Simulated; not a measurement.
# HfNb: structure types compared

Aim: relax 2 candidate structures of HfNb by the same steps and rank them by energy.

Computed with an electronic-structure code (DFT PBE, scalar-relativistic, plane waves, PAW, unless a step's input says otherwise).

## Step 1: The structure to begin with

Symmetry: Pmma, No. 51, orthorhombic system. Conventional cell: a = 4.925 Å, b = 3.259 Å, c = 5.028 Å, α = 90.00°, β = 90.00°, γ = 90.00°. Around Hf (site symmetry mm2) lie 8 Nb at 2.99 to 3.02 Å and 4 Hf at 3.10 to 3.26 Å. Around Nb (site symmetry mm2) lie 8 Hf at 2.99 to 3.02 Å and 4 Nb at 3.10 to 3.26 Å.

Structure file:

```xyz
4
Lattice="4.9246 0.0000 0.0000 0.0000 3.2589 0.0000 0.0000 0.0000 5.0281" Properties=species:S:1:pos:R:3 pbc="T T T"
Hf    3.6934    0.0000    3.4543
Hf    1.2311    0.0000    1.5738
Nb    3.6934    1.6295    0.9453
Nb    1.2311    1.6295    4.0828
```

This is candidate A: AuCd (B19) type (Pmma, No. 51).

## Step 2: Quick check of gap, pressure and forces (candidate A)

input.yaml reads:

```yaml
crystal:
  lattice:
    - [4.924598026, 0.0, 0.0]
    - [0.0, 3.2589251643, 0.0]
    - [0.0, 0.0, 5.0280559678]
  atoms:
    - { symbol: Hf, position: [0.75, 0.0, 0.687] }
    - { symbol: Hf, position: [0.25, 0.0, 0.313] }
    - { symbol: Nb, position: [0.75, 0.5, 0.188] }
    - { symbol: Nb, position: [0.25, 0.5, 0.812] }
basis:
  ecutwfc: 420
kpoints:
  mp_grid: { grid: [4, 6, 4] }
hamiltonian:
  xc: pbe
scf:
  occupations: { method: gaussian, width: 0.1 }
  lower_state_search: "off"
output:
  forces: true
  stress: true
  eigenvalues: true
```

Launch:

```bash
$ dft run input.yaml --threads 1 --pin off --max-ram 2560MiB --backend cpu --events-out ev --progress --plain --runs-dir out
```

Output (excerpt; [...] marks lines left out):

```text
Warning: RAYON_NUM_THREADS=1 ignored (pool sized by the plan → 1); use --threads N
[...]
Pseudopotentials: kind: paw
Pseudopotential: Hf, paw, valence charge 26, recommended cutoff 420 eV (normal), Hf.paw
Pseudopotential: Nb, paw, valence charge 13, recommended cutoff 420 eV (normal), Nb.paw
Functional definition: PBE
[...]
Crystal: 4 atoms, lattice volume = 80.695 Å³
Basis set: ecut = 420 eV, 1583 PW (Γ), exchange–correlation on 72×48×72 points (8 copies of the dense FFT grid, shifted against one another)
Bands: 47, of which v1, the nominal top of the filled ones, is band 39 counted from 1 (38 counted from 0)
Symmetry: 8 space group operations
Space group: Pmma (ITA 51), of the structure as read, at distance tolerance 4.3e-5 Å
[...]
SCF converged after 7 iterations
Free energy (F): -40546.568938 eV
[...]
E sigma→0 (E₀):  -40546.552742 eV
Entropy (-TS):   -0.032392 eV (-8.098 meV/atom)
Fermi energy:    19.010068 eV
[...]
--- Forces (eV/Å), atoms counted from 1 ---
  atom   1  Hf     0.00000000     0.00000000     0.92248398
  atom   2  Hf     0.00000000     0.00000000    -0.92248398
  atom   3  Nb     0.00000000     0.00000000    -0.12640670
  atom   4  Nb     0.00000000     0.00000000     0.12640670
[...]
--- Stress (GPa, compression-positive) ---
        0.456342       0.000000       0.000000
        0.000000       3.547570       0.000000
        0.000000       0.000000       0.002773
  P = ⅓ Tr σ = 1.3356 GPa (13.356 kbar)
--- Band table (eV; the first three rows and the last of 36) ---
[...]
```

Wall time 5.4 s (1 thread of Intel Xeon Platinum 8488C (Sapphire Rapids), shared host); peak memory 0.45 GiB.

From the probe: pressure 1.3 GPa, largest force 0.92 eV/Å, gap on this mesh none (metal). With stress or forces this large, a rough relaxation on a coarse mesh goes ahead of the careful one.

## Step 3: Coarse relaxation (candidate A)

input.yaml: that of step 2 with these lines changed.

```diff
@@ -23 +23,6 @@
   eigenvalues: true
+relax:
+  adjacent_minimum: "off"
+  f_tol: 0.04
+  max_steps: 70
+  cell: { stress_tol: 0.4 }
```

Launch:

```bash
$ dft run input.yaml --threads 1 --pin off --max-ram 2560MiB --backend cpu --events-out ev --progress --plain --runs-dir out
```

Output:

```text
Warning: RAYON_NUM_THREADS=1 ignored (pool sized by the plan → 1); use --threads N
Engine: dft, x86_64-unknown-linux-gnu
[... 4 set-up lines as earlier in the session ...]
  parameter kappa = 0.804
  parameter beta = 0.06672455060314922
  exchange = pbe_x(kappa = kappa, mu = beta*pi^2/3)
  correlation = pbe_c(beta = beta)
Crystal: 4 atoms, lattice volume = 80.695 Å³
Basis set: ecut = 420 eV, 1583 PW (Γ), exchange–correlation on 72×48×72 points (8 copies of the dense FFT grid, shifted against one another)
Bands: 47, of which v1, the nominal top of the filled ones, is band 39 counted from 1 (38 counted from 0)
[... 2 set-up lines as earlier in the session ...]
k-points: 36 of 96
Non-local potential: Hf, projectors of the file, l = 0: 3, l = 1: 2, l = 2: 2, l = 3: 3
Non-local potential: Nb, projectors of the file, l = 0: 3, l = 1: 2, l = 2: 2, l = 3: 1
PAW form: soft (Blöchl's): semilocal exchange-correlation on the pseudo side does not see the compensation charge
PAW one-centre angular grid: Hf, 590 points (default); XC on 64 Gauss nodes
PAW one-centre angular grid: Nb, 590 points (default); XC on 64 Gauss nodes
Initial density: superposition of atomic densities (neutral atoms: chi_scale 0, normalization atom), corrected by the library's trained network
Initial wavefunctions: pseudopotential atomic-orbital guess
Functional: x = pbe(κ = 0.804, μ = 0.2195149727645171), c = pbe(β = 0.06672455060314922)
SCF iter   1: F=—  HF=-40546.571643 eV  |F-HF|=—  |Δ(HF+E_count)|=         —  Δρ=4.59e-3  dr2=3.03e-2  ethr=1.77e-3  ⟨swp⟩=4.7  Hψ=5024  notcnv=0
preconditioner: auto → Kerker (q_TF=auto, 2.713 Å⁻¹)  [metal: Δε(μ)=0.063 eV  Ē_g=17.292 eV  σ=0.100 eV  W_gap=0.34  n_scr=30 (ndim 8)  ℏωp=34.6 eV  f_vac=0.000  D(μ)=6.26/eV (n_scr^D=66)]
SCF iter   2: F=—  HF=-40546.570534 eV  |F-HF|=—  |Δ(HF+E_count)|=   1.11e-3  Δρ=2.67e-3  dr2=1.01e-2  ethr=3.89e-5  ⟨swp⟩=1.9  Hψ=2144  notcnv=0
SCF iter   3: F=—  HF=-40546.569002 eV  |F-HF|=—  |Δ(HF+E_count)|=   1.53e-3  Δρ=4.15e-4  dr2=1.34e-4  ethr=1.29e-5  ⟨swp⟩=2.0  Hψ=1951  notcnv=0
SCF iter   4: F=—  HF=-40546.568989 eV  |F-HF|=—  |Δ(HF+E_count)|=   1.35e-5  Δρ=2.51e-4  dr2=4.27e-5  ethr=1.71e-7  ⟨swp⟩=2.0  Hψ=3043  notcnv=0
SCF iter   5: F=—  HF=-40546.568940 eV  |F-HF|=—  |Δ(HF+E_count)|=   4.90e-5  Δρ=8.78e-5  dr2=5.34e-6  ethr=5.47e-8  ⟨swp⟩=2.0  Hψ=2663  notcnv=0
SCF iter   6: F=—  HF=-40546.568938 eV  |F-HF|=—  |Δ(HF+E_count)|=   1.23e-6  Δρ=1.55e-5  dr2=2.26e-7  ethr=6.84e-9  ⟨swp⟩=2.4  Hψ=2880  notcnv=0
SCF iter   7: F=-40546.568938 eV  HF=-40546.568938 eV  |F-HF|=1.37e-8  |Δ(HF+E_count)|=   7.16e-8  Δρ=3.17e-6  dr2=8.09e-9  ethr=1.28e-10  ⟨swp⟩=8.1  Hψ=6674  notcnv=0
SCF 1 converged in 7 iterations: F = -40546.568938 eV  dr2 = 8.09e-9
relax step   1: F+E_penalty+E_count = -40546.56893834 eV  Δ(F+E_penalty+E_count) = +0.000e0 eV  max|allowed force component| = 9.225e-1 eV/Å  Δτ_max = 0.0000 Å  P = +1.336 GPa  Ω = 80.695 Å³  (7 SCF iters, dr2 threshold 1.00e-7 eV, accepted)
Crystal: 4 atoms, lattice volume = 82.355 Å³
Basis set: ecut = 420 eV, 1599 PW (Γ), exchange–correlation on 72×48×72 points (8 copies of the dense FFT grid, shifted against one another)
Initial density: handed on by an earlier stage of this run
Initial wavefunctions: those handed on with the density
iter 1 solved again at ethr=1.29e-3 eV; its pass at ethr=3.10e-3 eV (dr2=1.01e0 eV) is discarded
SCF iter   1: F=—  HF=-40546.972615 eV  |F-HF|=—  |Δ(HF+E_count)|=         —  Δρ=1.88e-2  dr2=1.01e0  ethr=1.29e-3  ⟨swp⟩=1.0  Hψ=9297  notcnv=0
preconditioner: auto → Kerker (q_TF=auto, 2.704 Å⁻¹)  [metal: Δε(μ)=0.027 eV  Ē_g=17.399 eV  σ=0.100 eV  W_gap=0.15  n_scr=30 (ndim 8)  ℏωp=34.2 eV  f_vac=0.000  D(μ)=4.96/eV (n_scr^D=46)]
SCF iter   2: F=—  HF=-40546.849533 eV  |F-HF|=—  |Δ(HF+E_count)|=   1.23e-1  Δρ=1.15e-2  dr2=3.96e-1  ethr=1.29e-3  ⟨swp⟩=2.0  Hψ=1931  notcnv=0
SCF iter   3: F=—  HF=-40546.772362 eV  |F-HF|=—  |Δ(HF+E_count)|=   7.72e-2  Δρ=1.29e-3  dr2=1.02e-3  ethr=5.08e-4  ⟨swp⟩=2.2  Hψ=2307  notcnv=0
SCF iter   4: F=—  HF=-40546.772527 eV  |F-HF|=—  |Δ(HF+E_count)|=   1.65e-4  Δρ=9.02e-4  dr2=6.03e-4  ethr=1.31e-6  ⟨swp⟩=2.4  Hψ=3254  notcnv=0
SCF iter   5: F=—  HF=-40546.771893 eV  |F-HF|=—  |Δ(HF+E_count)|=   6.34e-4  Δρ=2.91e-4  dr2=7.55e-5  ethr=7.73e-7  ⟨swp⟩=2.0  Hψ=3075  notcnv=0
SCF iter   6: F=—  HF=-40546.771898 eV  |F-HF|=—  |Δ(HF+E_count)|=   4.48e-6  Δρ=8.80e-5  dr2=5.79e-6  ethr=9.69e-8  ⟨swp⟩=2.0  Hψ=3071  notcnv=0
SCF iter   7: F=-40546.771897 eV  HF=-40546.771897 eV  |F-HF|=3.33e-8  |Δ(HF+E_count)|=   4.93e-7  Δρ=1.65e-5  dr2=1.80e-7  ethr=5.13e-10  ⟨swp⟩=5.6  Hψ=8410  notcnv=0
SCF 2 converged in 7 iterations: F = -40546.771897 eV  dr2 = 1.80e-7
relax step   2: F+E_penalty+E_count = -40546.77189700 eV  Δ(F+E_penalty+E_count) = -2.030e-1 eV  max|allowed force component| = 1.842e-1 eV/Å  Δτ_max = 0.2000 Å  P = -2.113 GPa  Ω = 82.355 Å³  energy of the carried Pulay correction = -4.045e-4 eV  (7 SCF iters, dr2 threshold 4.00e-7 eV, accepted)
Crystal: 4 atoms, lattice volume = 77.640 Å³
Basis set: ecut = 420 eV, 1517 PW (Γ), exchange–correlation on 72×48×72 points (8 copies of the dense FFT grid, shifted against one another)
iter 1 solved again at ethr=1.70e-4 eV; its pass at ethr=3.10e-3 eV (dr2=1.32e-1 eV) is discarded
SCF iter   1: F=—  HF=-40546.790673 eV  |F-HF|=—  |Δ(HF+E_count)|=         —  Δρ=1.19e-2  dr2=1.31e-1  ethr=1.70e-4  ⟨swp⟩=2.0  Hψ=8740  notcnv=0
preconditioner: auto → Kerker (q_TF=auto, 2.730 Å⁻¹)  [metal: Δε(μ)=0.011 eV  Ē_g=17.513 eV  σ=0.100 eV  W_gap=0.06  n_scr=30 (ndim 8)  ℏωp=35.3 eV  f_vac=0.000  D(μ)=6.41/eV (n_scr^D=68)]
SCF iter   2: F=—  HF=-40546.772360 eV  |F-HF|=—  |Δ(HF+E_count)|=   1.83e-2  Δρ=7.33e-3  dr2=4.72e-2  ethr=1.68e-4  ⟨swp⟩=1.4  Hψ=1714  notcnv=0
SCF iter   3: F=—  HF=-40546.764329 eV  |F-HF|=—  |Δ(HF+E_count)|=   8.03e-3  Δρ=1.24e-3  dr2=9.24e-4  ethr=6.05e-5  ⟨swp⟩=2.1  Hψ=2839  notcnv=0
SCF iter   4: F=—  HF=-40546.763345 eV  |F-HF|=—  |Δ(HF+E_count)|=   9.84e-4  Δρ=7.83e-4  dr2=3.93e-4  ethr=1.18e-6  ⟨swp⟩=3.1  Hψ=3553  notcnv=0
SCF iter   5: F=—  HF=-40546.763334 eV  |F-HF|=—  |Δ(HF+E_count)|=   1.14e-5  Δρ=1.95e-4  dr2=3.01e-5  ethr=5.04e-7  ⟨swp⟩=2.3  Hψ=2878  notcnv=0
SCF iter   6: F=—  HF=-40546.763328 eV  |F-HF|=—  |Δ(HF+E_count)|=   6.24e-6  Δρ=5.10e-5  dr2=1.55e-6  ethr=3.86e-8  ⟨swp⟩=2.0  Hψ=3097  notcnv=0
SCF iter   7: F=-40546.763327 eV  HF=-40546.763327 eV  |F-HF|=1.98e-8  |Δ(HF+E_count)|=   8.54e-7  Δρ=7.65e-6  dr2=2.99e-8  ethr=5.13e-10  ⟨swp⟩=8.2  Hψ=9079  notcnv=0
SCF 3 converged in 7 iterations: F = -40546.763327 eV  dr2 = 2.99e-8
relax step   3: F+E_penalty+E_count = -40546.76332677 eV  Δ(F+E_penalty+E_count) = +8.570e-3 eV  max|allowed force component| = 1.801e-1 eV/Å  Δτ_max = 0.1125 Å  P = +4.698 GPa  Ω = 77.640 Å³  energy of the carried Pulay correction = +7.664e-4 eV  (7 SCF iters, dr2 threshold 4.00e-7 eV, rejected (line search))
[... 15 lines left out ...]
relax step   4: F+E_penalty+E_count = -40546.82549033 eV  Δ(F+E_penalty+E_count) = -5.359e-2 eV  max|allowed force component| = 8.210e-2 eV/Å  Δτ_max = 0.0272 Å  P = -0.426 GPa  Ω = 81.069 Å³  energy of the carried Pulay correction = -9.189e-5 eV  (10 SCF iters, accepted)
[... 11 lines left out ...]
relax step   5: F+E_penalty+E_count = -40546.85382522 eV  Δ(F+E_penalty+E_count) = -2.833e-2 eV  max|allowed force component| = 6.055e-2 eV/Å  Δτ_max = 0.0096 Å  P = +0.446 GPa  Ω = 80.606 Å³  energy of the carried Pulay correction = +2.191e-5 eV  (6 SCF iters, dr2 threshold 4.00e-7 eV, accepted)
[... 11 lines left out ...]
relax step   6: F+E_penalty+E_count = -40546.84468777 eV  Δ(F+E_penalty+E_count) = +9.137e-3 eV  max|allowed force component| = 1.423e-1 eV/Å  Δτ_max = 0.0298 Å  P = +1.006 GPa  Ω = 80.733 Å³  energy of the carried Pulay correction = -9.410e-6 eV  (6 SCF iters, dr2 threshold 4.00e-7 eV, rejected (line search))
[... 13 lines left out ...]
relax step   7: F+E_penalty+E_count = -40546.86399327 eV  Δ(F+E_penalty+E_count) = -1.017e-2 eV  max|allowed force component| = 4.304e-2 eV/Å  Δτ_max = 0.0131 Å  P = -0.192 GPa  Ω = 81.208 Å³  energy of the carried Pulay correction = -1.260e-4 eV  (8 SCF iters, accepted)
[... 12 lines left out ...]
relax step   8: F+E_penalty+E_count = -40546.86427965 eV  Δ(F+E_penalty+E_count) = -2.864e-4 eV  max|allowed force component| = 2.021e-2 eV/Å  Δτ_max = 0.0069 Å  P = +0.099 GPa  Ω = 81.053 Å³  energy of the carried Pulay correction = -8.798e-5 eV  (6 SCF iters, dr2 threshold 1.16e-7 eV, accepted)
Basis set: ecut = 420 eV, 1585 PW (Γ), exchange–correlation on 64×48×72 points (8 copies of the dense FFT grid, shifted against one another)
Initial wavefunctions: pseudopotential atomic-orbital guess (no wavefunctions were taken with the density)
iter 1 solved again at ethr=1.80e-8 eV; its pass at ethr=3.10e-3 eV (dr2=1.40e-5 eV) is discarded
SCF iter   1: F=—  HF=-40546.864665 eV  |F-HF|=—  |Δ(HF+E_count)|=         —  Δρ=1.07e-4  dr2=1.07e-6  ethr=1.80e-8  ⟨swp⟩=3.2  Hψ=9929  notcnv=0
preconditioner: auto → Kerker (q_TF=auto, 2.711 Å⁻¹)  [metal: Δε(μ)=0.049 eV  Ē_g=17.417 eV  σ=0.100 eV  W_gap=0.27  n_scr=30 (ndim 8)  ℏωp=34.5 eV  f_vac=0.000  D(μ)=4.76/eV (n_scr^D=46)]
SCF iter   2: F=—  HF=-40546.864743 eV  |F-HF|=—  |Δ(HF+E_count)|=   7.85e-5  Δρ=6.25e-5  dr2=6.43e-7  ethr=1.37e-9  ⟨swp⟩=2.0  Hψ=3095  notcnv=0
SCF iter   3: F=—  HF=-40546.864744 eV  |F-HF|=—  |Δ(HF+E_count)|=   1.18e-6  Δρ=2.85e-5  dr2=1.14e-7  ethr=8.25e-10  ⟨swp⟩=2.7  Hψ=3253  notcnv=0
SCF iter   4: F=—  HF=-40546.864745 eV  |F-HF|=—  |Δ(HF+E_count)|=   3.08e-7  Δρ=2.18e-6  dr2=3.77e-9  ethr=1.46e-10  ⟨swp⟩=2.0  Hψ=2895  notcnv=0
iter 5 did not close the SCF: its close was put off for the readings that it lacked (scf_convergence_deferred on its scf_iter line)
SCF iter   5: F=-40546.864745 eV  HF=-40546.864745 eV  |F-HF|=1.89e-10  |Δ(HF+E_count)|=   2.66e-9  Δρ=7.49e-7  dr2=2.78e-10  ethr=4.83e-12  ⟨swp⟩=2.0  Hψ=3099  notcnv=0
SCF iter   6: F=-40546.864745 eV  HF=-40546.864745 eV  |F-HF|=0.00e0  |Δ(HF+E_count)|=  7.28e-11  Δρ=1.58e-7  dr2=1.75e-11  ethr=1.00e-12  ⟨swp⟩=2.2  Hψ=5665  notcnv=0
SCF 9 converged in 6 iterations: F = -40546.864745 eV  dr2 = 1.75e-11
relax step   9: F+E_penalty+E_count = -40546.86474467 eV  Δ(F+E_penalty+E_count) = -4.650e-4 eV  max|allowed force component| = 2.013e-2 eV/Å  Δτ_max = 0.0000 Å  P = +0.102 GPa  Ω = 81.053 Å³  stress off target by 2.07e-1 GPa  SCF on the basis re-selected at this cell (its energy is not comparable with the rows above)  (6 SCF iters)
basis re-selected at this cell: Δ(F+E_penalty+E_count) = -4.650e-4 eV, ΔP = +0.003 GPa vs the last step (what re-selecting the basis moved, of the pressure what is left beyond the Pulay correction that the steps carried, after the strain that the cell walked since its last selection, with what the two solves' SCF thresholds leave and, on support functions, any second-order correction that the steps lacked; it is no measure of the basis error at this ecutwfc). The dense FFT grid was sized anew with the basis: this SCF ran on 32×24×36 points, the steps before it on 36×24×36, so part of this shift can come from that change (see relax.cell in the input reference). This SCF's stress stands 2.07e-1 GPa from its target on what of the cell is left free (relax.cell.stress_tol is 4.00e-1 GPa) and its largest allowed force component is 2.01e-2 eV/Å (relax.f_tol is 4.00e-2 eV/Å): within both
SCF converged after 6 iterations
Free energy (F): -40546.864745 eV
Harris-Foulkes:  -40546.864745 eV  (|F-HF|=0.00e0)
Internal energy: -40546.840940 eV  (E = F + TS)
E sigma→0 (E₀):  -40546.852842 eV
Entropy (-TS):   -0.023805 eV (-5.951 meV/atom)
Fermi energy:    18.762020 eV
--- Per-component energies (eV) ---
  E_band       = -78.766165
  E_kinetic    = 1638.757621
  E_local      = -12210.630936  (includes V_loc(G=0)·N_el)
  E_nonlocal   = -2247.655618
  E_hartree    = 5536.245781
  E_xc         = -951.492258
  E_vxc        = -958.541365  (∫ρ·V_xc dr)
  E_paw        = -20003.289078  (= ΣΔE_a)
  E_vpaw       = 2626.812638  (= ΣTr[D̂ρ^β])
  E_aug_tail   = 0.000012  (compensation charges beyond the density's cutoff)
  E_ewald      = -12308.776463
  E_smearing   = -0.023805  (= −TS)
  E_closure    = -0.000000  (closes the sum)
  Σ components = -40546.864745   (vs F -40546.864745, Δ=0.00e0)
--- Forces (eV/Å), atoms counted from 1 ---
  atom   1  Hf     0.00000000     0.00000000    -0.00032697
  atom   2  Hf     0.00000000     0.00000000     0.00032697
  atom   3  Nb     0.00000000     0.00000000     0.02013339
  atom   4  Nb     0.00000000     0.00000000    -0.02013339
  max |Σ_I F_I| component: 0.00e0 eV/Å
--- Stress (GPa, compression-positive) ---
        0.032646       0.000000       0.000000
        0.000000       0.066133       0.000000
        0.000000       0.000000       0.206603
  P = ⅓ Tr σ = 0.1018 GPa (1.018 kbar)
--- Band table (eV; the first three rows and the last of 36) ---
  k-point 0: bands = ["-42.6439", "-42.6210", "-35.6329", "-35.5806", "-12.1913", "-12.1223", "-11.9043", "-11.7854", "-11.7827", "-11.6292", "-11.2141", "-11.1448", "-11.1334", "-11.0453", "-11.0364", "-11.0021", "7.3754", "7.3781", "7.3823", "7.3845", "7.3868", "7.3932", "7.3957", "7.3963", "7.3988", "7.4024", "7.4025", "7.4031", "7.4113", "7.4149", "12.1431", "15.0630", "15.4700", "15.5112", "15.8241", "17.2558", "17.4300", "19.3876", "19.4066", "19.5204", "20.5644", "20.8044", "21.6926", "21.7529", "21.9200", "22.4837", "23.0053"]
  k-point 1: bands = ["-42.6418", "-42.6229", "-35.6320", "-35.5820", "-12.1494", "-12.0111", "-11.8636", "-11.8355", "-11.7241", "-11.6445", "-11.2423", "-11.2161", "-11.1440", "-11.1130", "-11.0648", "-11.0135", "7.3748", "7.3780", "7.3843", "7.3853", "7.3897", "7.3924", "7.3930", "7.3940", "7.3984", "7.3996", "7.4002", "7.4028", "7.4079", "7.4129", "12.7230", "15.1100", "15.7392", "15.8753", "16.2550", "17.4782", "17.9793", "18.7499", "19.0203", "19.3197", "19.8560", "20.0695", "21.0535", "21.6767", "21.9745", "22.1534", "22.4072"]
  k-point 2: bands = ["-42.6392", "-42.6253", "-35.6310", "-35.5836", "-12.0869", "-11.9082", "-11.8417", "-11.8045", "-11.6805", "-11.6497", "-11.3976", "-11.2561", "-11.2071", "-11.1022", "-11.0872", "-11.0312", "7.3744", "7.3780", "7.3865", "7.3881", "7.3901", "7.3905", "7.3922", "7.3935", "7.3945", "7.3971", "7.4001", "7.4025", "7.4028", "7.4106", "14.0778", "14.1891", "16.2542", "16.3724", "17.2808", "17.7314", "17.8862", "18.1735", "18.4769", "19.1553", "19.4245", "19.9043", "20.2421", "20.9221", "21.4658", "21.7739", "22.0364"]
  k-point 35: bands = ["-42.6271", "-42.6271", "-35.5998", "-35.5998", "-12.1743", "-12.1743", "-12.1494", "-12.1494", "-11.5451", "-11.5451", "-11.2013", "-11.2013", "-11.0940", "-11.0940", "-11.0582", "-11.0582", "7.3664", "7.3664", "7.3830", "7.3830", "7.3971", "7.3971", "7.3972", "7.3972", "7.4019", "7.4019", "7.4032", "7.4032", "7.4135", "7.4135", "14.9839", "14.9839", "15.5137", "15.5137", "17.8185", "17.8185", "17.8498", "17.8498", "20.2088", "20.2088", "20.2101", "20.2101", "21.3798", "21.3798", "22.0708", "22.0708", "22.2052"]
--- Relaxed structure (8 steps of the walk, 6 accepted, 1 SCFs on fresh bases) ---
  F+E_penalty+E_count = -40546.86474467 eV   max|allowed force component| = 2.013e-2 eV/Å   (the final SCF, on the basis selected at the relaxed cell)
  cell:  # Å, volume = 81.0530 Å³
    - [4.690228468347777, 0.0, 0.0]
    - [0.0, 3.529647827483297, 0.0]
    - [0.0, 0.0, 4.896023273141988]
  atoms:
    - { symbol: Hf, position: [0.7499999999999999, -1.8467840692202153e-36, 0.7225938102475551] }
    - { symbol: Hf, position: [0.25, -1.8467840692202153e-36, 0.27740618975244496] }
    - { symbol: Nb, position: [0.7499999999999999, 0.5, 0.19863596484364796] }
    - { symbol: Nb, position: [0.25, 0.5, 0.801364035156352] }
```

Run time: 66 s. Hardware: 1 thread of Intel Xeon Platinum 8488C (Sapphire Rapids), shared host; peak memory 0.47 GiB.

Relaxation path:

```
step  E - E(step 1) (eV/cell)  largest force component (eV/Å)  pressure (GPa)  volume (Å³)
   1                   0.0000                          0.9225            1.34        80.69
   2                  -0.2030                          0.1842           -2.11        82.35
   3                  -0.1944                          0.1801            4.70        77.64
   4                  -0.2566                          0.0821           -0.43        81.07
   5                  -0.2849                          0.0605            0.45        80.61
   6                  -0.2758                          0.1423            1.01        80.73
   7                  -0.2951                          0.0430           -0.19        81.21
   8                  -0.2953                          0.0202            0.10        81.05
   9                  -0.2958                          0.0201            0.10        81.05
```

Step 1 is the start. Step 9 repeats the geometry before it on a plane-wave basis chosen anew for that cell, so its energy need not be comparable with the rows above. Steps 3, 6 were tried and not accepted.

|  | before | after | change |
| --- | --- | --- | --- |
| a (Å) | 4.925 | 4.690 | -4.8 % |
| b (Å) | 3.259 | 3.530 | +8.3 % |
| c (Å) | 5.028 | 4.896 | -2.6 % |
| volume (Å³/atom) | 20.17 | 20.26 | +0.4 % |
| shortest distance (Å) | 2.992 | 2.923 | -2.3 % |
| space group (0.01 Å) | Pmma | Pmma | same |

The run keeps the 8 symmetry operations of the start, so it could not have lowered the symmetry.

[end of part 1 of 3]
